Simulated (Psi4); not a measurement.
**BI3 (SMILES IB(I)I) at M06-L/def2-SVP (core potential)**

What is the vertical singlet–triplet gap of BI3 at M06-L/def2-SVP (core potential)? 

The results are computed with Psi4 1.11.

2 further runs of the same task are left out: 2 set aside as unsound or not needed.

## Step 1: Starting point

The species is BI3 (4 atoms), meant as a singlet with charge 0. As SMILES, `IB(I)I`. The coordinates come from a PBE0-D4/def2-TZVP relaxation.

Bond lengths: I1–B2 2.110 Å, B2–I3 2.110 Å, B2–I4 2.110 Å. Angles: I1–B2–I3 120.0°, I1–B2–I4 120.0°, I3–B2–I4 120.0°.

## Step 2: Energy and forces at M06-L/def2-SVP (core potential)

File bi3.xyz:

```xyz
4
BI3
I     -1.308500    -0.295200     1.615600
B      0.013900    -0.015100    -0.005100
I      1.876800    -1.006300    -0.030300
I     -0.526500     1.256300    -1.600500
```

File bi3.py:

```python
import psi4

psi4.set_memory(1600000000)
psi4.set_num_threads(1)
psi4.set_output_file('run.log', False)

with open('bi3.xyz') as f:
    atoms = ''.join(f.readlines()[2:])
geom = psi4.geometry('0 1\n' + atoms + 'symmetry c1\nno_reorient\nno_com')

options = {'puream': True, 'e_convergence': 1e-09, 'd_convergence': 1e-08, 'scf_type': 'pk', 'dft_radial_points': 99, 'dft_spherical_points': 590}
psi4.set_options(options)

result, w = psi4.gradient('m06-l/def2-SVP', molecule=geom, return_wfn=True)
print('gradient / Eh bohr^-1')
print(result.np.round(6))
print(f'energy = {w.energy():.10f} Eh')
```

Launch:

```sh
python bi3.py
```

run.log:

```text
[...]
    !!!  WARNING: ECP capability is in beta. Please check occupations closely.  !!!
[...]
  Running in c1 symmetry.
[...]
  Nuclear repulsion =  365.474936253031046
[...]
  Multiplicity = 1
[...]
  Nalpha       = 40
  Nbeta        = 40
[...]
    Number of basis functions: 92
[...]
   @RKS iter   1:  -918.16886823380719   -7.63218e+00   8.02230e-03 DIIS/ADIIS
[...]
   @RKS iter  12:  -918.50932087047454   -4.54747e-13   3.12949e-09 DIIS
[...]
    Orbital Energies [Eh]
    ---------------------
    Doubly Occupied:
       1A     -6.779537     2A     -6.779530     3A     -6.779527
       4A     -6.754112     5A     -4.815681     6A     -4.815675
       7A     -4.815672     8A     -4.807231     9A     -4.807223
      10A     -4.807221    11A     -4.803398    12A     -4.803390
      13A     -4.803387    14A     -1.887946    15A     -1.887858
      16A     -1.887853    17A     -1.886218    18A     -1.886178
      19A     -1.886172    20A     -1.883375    21A     -1.883369
      22A     -1.883257    23A     -1.876335    24A     -1.876328
      25A     -1.876320    26A     -1.876047    27A     -1.876035
      28A     -1.876030    29A     -0.703523    30A     -0.660194
      31A     -0.660189    32A     -0.441004    33A     -0.349118
      34A     -0.349117    35A     -0.306821    36A     -0.254748
[...]
  @RKS Final Energy:  -918.50932087047454
   => Energetics <=
    Nuclear Repulsion Energy =            365.4749362530310464
    One-Electron Energy =               -2315.4227868646626121
    Two-Electron Energy =                1102.6899696842863250
    DFT Exchange-Correlation Energy =     -71.2514399431292702
    Empirical Dispersion Energy =           0.0000000000000000
    VV10 Nonlocal Energy =                  0.0000000000000000
    Total Energy =                       -918.5093208704745393
[...]
 Multipole Moments:
 ------------------------------------------------------------------------------------
     Multipole            Electronic (a.u.)      Nuclear  (a.u.)        Total (a.u.)
 ------------------------------------------------------------------------------------
 L = 1.  Multiply by 2.5417464519 to convert [e a0] to [Debye]
 Dipole X            :         -2.1059365            2.1060998            0.0001633
 Dipole Y            :          2.2780156           -2.2780648           -0.0000493
 Dipole Z            :          0.7662521           -0.7662839           -0.0000318
 Magnitude           :                                                    0.0001735
[...]
  -Total Gradient:
     Atom            X                  Y                   Z
    ------   -----------------  -----------------  -----------------
       1        0.003841026267     0.000808421041    -0.004696047868
       2        0.000013112072    -0.000005997357    -0.000009845246
       3       -0.005397156022     0.002880344332     0.000061963248
       4        0.001571900155    -0.003691269306     0.004632356909
[...]
```

On the terminal:

```text
gradient / Eh bohr^-1
[[ 3.841e-03  8.080e-04 -4.696e-03]
 [ 1.300e-05 -6.000e-06 -1.000e-05]
 [-5.397e-03  2.880e-03  6.200e-05]
 [ 1.572e-03 -3.691e-03  4.632e-03]]
energy = -918.5093208705 Eh
```

It took 31 s on 1 thread of Intel Xeon Platinum 8488C (Sapphire Rapids), shared host; peak memory 0.87 GiB.

## Step 3: The triplet, same level

File job.dat:

```
memory 1600 MB

molecule geom {
  0 3
  I     -1.308500    -0.295200     1.615600
  B      0.013900    -0.015100    -0.005100
  I      1.876800    -1.006300    -0.030300
  I     -0.526500     1.256300    -1.600500
  units angstrom
  symmetry c1
}

set {
  basis                def2-SVP
  reference            uks
  puream               true
  e_convergence        1e-09
  d_convergence        1e-08
  scf_type             pk
  dft_radial_points    99
  dft_spherical_points 590
  maxiter              200
}

e, wfn = gradient("m06-l", return_wfn=True)
oeprop(wfn, "MULLIKEN_CHARGES", "WIBERG_LOWDIN_INDICES", "DIPOLE", title="M06-L")
```

Launch:

```sh
psi4 -n 1 job.dat job.out
```

job.out:

```text
[...]
    !!!  WARNING: ECP capability is in beta. Please check occupations closely.  !!!
[...]
  Running in c1 symmetry.
[...]
  Nuclear repulsion =  365.474936253031046
[...]
  Multiplicity = 3
[...]
  Nalpha       = 41
  Nbeta        = 39
[...]
    Number of basis functions: 92
[...]
   @UKS iter   1:  -918.00005182328550   -7.46147e+00   8.45454e-03 DIIS/ADIIS
[...]
   @UKS iter  16:  -918.39626918139822   -4.88853e-12   5.55776e-09 DIIS
[...]
   @S^2 Observed:                2.009539532E+00
[...]
  @UKS Final Energy:  -918.39626918139822
   => Energetics <=
    Nuclear Repulsion Energy =            365.4749362530310464
    One-Electron Energy =               -2314.9881696951406411
    Two-Electron Energy =                1102.3679247115435373
    DFT Exchange-Correlation Energy =     -71.2509604508321246
    Empirical Dispersion Energy =           0.0000000000000000
    VV10 Nonlocal Energy =                  0.0000000000000000
    Total Energy =                       -918.3962691813982246
[...]
  -Total Gradient:
     Atom            X                  Y                   Z
    ------   -----------------  -----------------  -----------------
       1        0.007645019291     0.001617686576    -0.009368451282
       2        0.000026772615    -0.000007299842    -0.000005086162
       3       -0.010763559004     0.005731431873     0.000136893014
       4        0.003124170421    -0.007353775247     0.009227559709
[...]
 Multipole Moments:
 ------------------------------------------------------------------------------------
     Multipole            Electronic (a.u.)      Nuclear  (a.u.)        Total (a.u.)
 ------------------------------------------------------------------------------------
 L = 1.  Multiply by 2.5417464519 to convert [e a0] to [Debye]
 Dipole X            :          0.0002935           -0.0001733            0.0001202
 Dipole Y            :          0.0001448           -0.0001733           -0.0000285
 Dipole Z            :          0.0002064           -0.0001733            0.0000331
 Magnitude           :                                                    0.0001279
[...]
  Mulliken Charges: (a.u.)
   Center  Symbol    Alpha    Beta     Spin     Total
       1     I    12.62845 12.25965  0.36880  0.11191
       2     B     3.11460  2.22107  0.89353 -0.33567
       3     I    12.62849 12.25962  0.36887  0.11189
       4     I    12.62846 12.25967  0.36879  0.11187
   Total alpha = 41.00000, Total beta = 39.00000, Total charge = -0.00000
  Wiberg Bond Indices using Orthogonal Lowdin Orbitals:
  Total Bond Index:
  Irrep: 1 Size: 4 x 4
[...]
```

Wall time 41 s (1 thread of Intel Xeon Platinum 8488C (Sapphire Rapids), shared host); peak memory 0.87 GiB.

## Step 4: Summary of results

At M06-L/def2-SVP (core potential):

```
                                        quantity          value
                           singlet: total energy  -918.50932 Eh
                          singlet: dipole moment         0.00 D
                            singlet: HOMO energy       -6.22 eV
                            singlet: LUMO energy       -2.92 eV
                          singlet: HOMO–LUMO gap        3.30 eV
               singlet: largest force on an atom     0.315 eV/Å
                           triplet: total energy  -918.39627 Eh
                          triplet: dipole moment         0.00 D
     triplet: HOMO energy (highest over α and β)       -3.12 eV
                                   triplet: ⟨S²⟩          2.010
               triplet: largest force on an atom     0.628 eV/Å
vertical energy of the triplet above the singlet       3.076 eV
```

At this shape the triplet lies 3.08 eV (71 kcal/mol) above the singlet. The largest force (singlet) is 0.32 eV/Å: the shape isn't a stationary point for this species at this level.
